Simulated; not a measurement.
# BHLYP/6-311+G(d,p) run of AlNH4O2 (SMILES [NH2][Al]([OH])[OH])

Aim: the electronic atomisation energy of AlNH4O2 at BHLYP/6-311+G**, from 5 runs. 

Program for the calculation: unnamed code.

50 further runs of the same task are left out: 50 set aside as unsound or not needed.

## 1. The structure to begin with

The species is AlNH4O2 (8 atoms), meant as a singlet with charge 0. SMILES: `[NH2][Al]([OH])[OH]`. The coordinates come from a PBE0-D4/def2-TZVP relaxation. This is one conformer, not always the lowest.

Bond lengths: N1–Al2 1.760 Å, Al2–O3 1.695 Å, Al2–O4 1.692 Å, N1–H5 1.005 Å, N1–H6 1.006 Å, O3–H7 0.954 Å, O4–H8 0.955 Å. Angles: N1–Al2–O3 123.6°, N1–Al2–O4 117.6°, O3–Al2–O4 118.8°, Al2–N1–H5 126.0°, Al2–N1–H6 123.5°, Al2–O3–H7 124.8°, Al2–O4–H8 122.2°, H5–N1–H6 110.5°.

## 2. A single-point energy at BHLYP/6-311+G(d,p)

Contents of input.yaml:

```yaml
crystal:
  periodic: [false, false, false]
  atoms:
    - symbol: "N"
      position_ang: [-0.453400, 1.370900, 0.159000]
    - symbol: Al
      position_ang: [0.021900, -0.314300, -0.015200]
    - symbol: O
      position_ang: [1.569400, -0.806100, -0.500900]
    - symbol: O
      position_ang: [-1.140100, -1.496100, 0.324200]
    - symbol: H
      position_ang: [0.132800, 2.170000, -0.009000]
    - symbol: H
      position_ang: [-1.372600, 1.662000, 0.447700]
    - symbol: H
      position_ang: [2.287000, -0.213800, -0.712700]
    - symbol: H
      position_ang: [-0.952800, -2.429800, 0.251200]
basis:
  gaussian:
    orbitals: 6-311+G_st__st_-spherical.json
hamiltonian:
  xc: {name: BHLYP}
accuracy: high
output:
  orbitals: {seedname: orbitals}
```

The basis set 6-311+G** is read from a file made from the Basis Set Exchange's data (not shown).

On the command line:

```sh
$ dft run input.yaml --threads 1 --pin off --max-ram 3480MiB --events-out events.jsonl --progress --plain --runs-dir runs
```

Output:

```text
Warning: RAYON_NUM_THREADS=1 ignored (pool sized by the plan → 1); use --threads N
Functional definition: BHLYP
  name "BHLYP"
  parameter a = 0.5
  exchange = (1 - a)*b88_x + a*exact_x
  correlation = lyp_c
2215 factors; integrals over basis functions are off by at most 1.9e-8 eV
mean field evaluation 1: about -12236.2463 eV, gradient 8.9e1 eV
mean field evaluation 2: about -12229.5571 eV, gradient 1.1e2 eV
mean field evaluation 4: about -12249.3113 eV, gradient 3.4e0 eV
mean field evaluation 8: about -12249.5417 eV, gradient 2.0e-1 eV
mean field evaluation 16: about -12249.5418 eV, gradient 3.4e-5 eV
mean field -12249.54180890 eV, -450.1623584394 hartree, gradient 2.6e-8 eV, S^2 0.000000; 0 other end points of the search recorded, 0 dependent functions left out
reference -12249.54184319 eV, -450.1623596996 hartree; 20, 20 occupied and 100, 100 virtual orbitals, 2215 factors
Total energy: -12249.54184319 eV, -450.1623596996 hartree
```

It took 9 s on 1 thread of Arm Neoverse V2, shared host; peak memory 0.4 GiB.

## 3. The Al atom

Contents of in.yaml:

```yaml
crystal:
  periodic: [false, false, false]
  atoms:
    - {symbol: Al, position_ang: [0.000000, 0.000000, 0.000000]}
basis:
  gaussian:
    orbitals: 6-311+G_st__st_-spherical.json
magnetization:
  spin_polarized: true
  initial_magnetization: 1
accuracy: high
hamiltonian:
  xc: {name: BHLYP}
```

The basis set 6-311+G** is read from a file made from the Basis Set Exchange's data (not shown).

On the command line:

```sh
$ dft run in.yaml --threads 1 --pin off --max-ram 3480MiB --events-out events.jsonl --progress --plain --runs-dir runs
```

Output:

```text
Warning: RAYON_NUM_THREADS=1 ignored (pool sized by the plan → 1); use --threads N
Functional definition: BHLYP
  name "BHLYP"
  parameter a = 0.5
  exchange = (1 - a)*b88_x + a*exact_x
  correlation = lyp_c
226 factors; integrals over basis functions are off by at most 3.8e-9 eV
mean field evaluation 1: about -6595.1082 eV, gradient 2.0e0 eV
mean field evaluation 2: about -6595.1624 eV, gradient 7.3e-1 eV
mean field evaluation 4: about -6595.1657 eV, gradient 2.9e-1 eV
mean field evaluation 8: about -6595.1665 eV, gradient 1.0e-3 eV
mean field evaluation 16: about -6595.1665 eV, gradient 7.1e-9 eV
mean field -6595.16653005 eV, -242.3678996151 hartree, gradient 7.8e-8 eV, S^2 0.752880; 0 other end points of the search recorded, 0 dependent functions left out
reference -6595.16654559 eV, -242.3679001858 hartree; 7, 6 occupied and 23, 24 virtual orbitals, 226 factors
Total energy: -6595.16654559 eV, -242.3679001858 hartree
```

Wall time 0.76 s (1 thread of Arm Neoverse V2, shared host).

## 4. The H atom at the same level

Contents of input.yaml:

```yaml
crystal:
  periodic: [false, false, false]
  atoms:
    - symbol: H
      position_ang: [0.000000, 0.000000, 0.000000]
basis:
  gaussian:
    orbitals: 6-311+G_st__st_.json
hamiltonian:
  xc: {name: BHLYP}
magnetization:
  spin_polarized: true
  initial_magnetization: 1
accuracy: high
```

The basis set 6-311+G** is read from a file made from the Basis Set Exchange's data (not shown).

On the command line:

```sh
$ dft run input.yaml --threads 1 --pin off --max-ram 3480MiB --events-out events.jsonl --progress --plain --runs-dir runs
```

Output:

```text
Warning: RAYON_NUM_THREADS=1 ignored (pool sized by the plan → 1); use --threads N
Functional definition: BHLYP
  name "BHLYP"
  parameter a = 0.5
  exchange = (1 - a)*b88_x + a*exact_x
  correlation = lyp_c
21 factors; integrals over basis functions are off by at most 2.5e-9 eV
mean field evaluation 1: about -13.5552 eV, gradient 8.5e-1 eV
mean field evaluation 2: about -13.5660 eV, gradient 1.6e-1 eV
mean field evaluation 4: about -13.5661 eV, gradient 4.6e-3 eV
mean field evaluation 8: about -13.5661 eV, gradient 8.0e-8 eV
mean field -13.56609896 eV, -0.4985449415 hartree, gradient 8.0e-8 eV, S^2 0.750000; 0 other end points of the search recorded, 0 dependent functions left out
reference -13.56611459 eV, -0.4985455156 hartree; 1, 0 occupied and 5, 6 virtual orbitals, 21 factors
Total energy: -13.56611459 eV, -0.4985455156 hartree
```

It took 0.1 s on 1 thread of Arm Neoverse V2, shared host.

## 5. The N atom

Contents of input.yaml:

```yaml
crystal:
  periodic: [false, false, false]
  atoms:
    - symbol: N
      position_ang: [0.000000, 0.000000, 0.000000]
basis:
  gaussian:
    orbitals: 6-311+G_st__st_.json
hamiltonian:
  xc: {name: BHLYP}
total_charge: 0
magnetization:
  spin_polarized: true
  initial_magnetization: 3
accuracy: high
```

The basis set 6-311+G** is read from a file made from the Basis Set Exchange's data (not shown).

On the command line:

```sh
$ dft run input.yaml --threads 1 --pin off --max-ram 3480MiB --events-out events.jsonl --progress --plain --runs-dir runs
```

Output:

```text
Warning: RAYON_NUM_THREADS=1 ignored (pool sized by the plan → 1); use --threads N
Functional definition: BHLYP
  name "BHLYP"
  parameter a = 0.5
  exchange = (1 - a)*b88_x + a*exact_x
  correlation = lyp_c
169 factors; integrals over basis functions are off by at most 2.8e-9 eV
mean field evaluation 1: about -1485.3063 eV, gradient 5.1e0 eV
mean field evaluation 2: about -1485.3823 eV, gradient 1.6e0 eV
mean field evaluation 4: about -1485.3927 eV, gradient 3.2e-1 eV
mean field evaluation 8: about -1485.3980 eV, gradient 1.2e-3 eV
mean field -1485.39803158 eV, -54.5873708217 hartree, gradient 4.9e-8 eV, S^2 3.754325; 0 other end points of the search recorded, 0 dependent functions left out
reference -1485.39804923 eV, -54.5873714703 hartree; 5, 2 occupied and 17, 20 virtual orbitals, 169 factors
Total energy: -1485.39804923 eV, -54.5873714703 hartree
```

Run time: 0.28 s. Hardware: 1 thread of Arm Neoverse V2, shared host.

## 6. The O atom

Contents of in.yaml:

```yaml
crystal:
  periodic: [false, false, false]
  atoms:
    - symbol: O
      position_ang: [0.000000, 0.000000, 0.000000]
basis:
  gaussian:
    orbitals: 6-311+G_st__st_.json
magnetization:
  spin_polarized: true
  initial_magnetization: 2
hamiltonian:
  xc: {name: BHLYP}
accuracy: high
```

The basis set 6-311+G** is read from a file made from the Basis Set Exchange's data (not shown).

Run the same way, it converges to -75.07019 Eh (log not shown).

## 7. Results

Level: BHLYP/6-311+G**.

| quantity | value |
| --- | --- |
| molecule: total energy | -450.16236 Eh |
| molecule: HOMO energy | -8.81 eV |
| molecule: LUMO energy | -0.19 eV |
| molecule: HOMO–LUMO gap | 8.62 eV |
| Al atom: total energy | -242.36790 Eh |
| Al atom: ⟨S²⟩ | 0.753 |
| H atom: total energy | -0.49855 Eh |
| H atom: ⟨S²⟩ | 0.750 |
| N atom: total energy | -54.58737 Eh |
| N atom: ⟨S²⟩ | 3.754 |
| O atom: total energy | -75.07019 Eh |
| O atom: ⟨S²⟩ | 2.004 |
| electronic atomisation energy | 29.185 eV |

In words: Taking the molecule apart into free atoms costs 29.18 eV (2816 kJ/mol), before zero-point energy and without spin-orbit coupling.
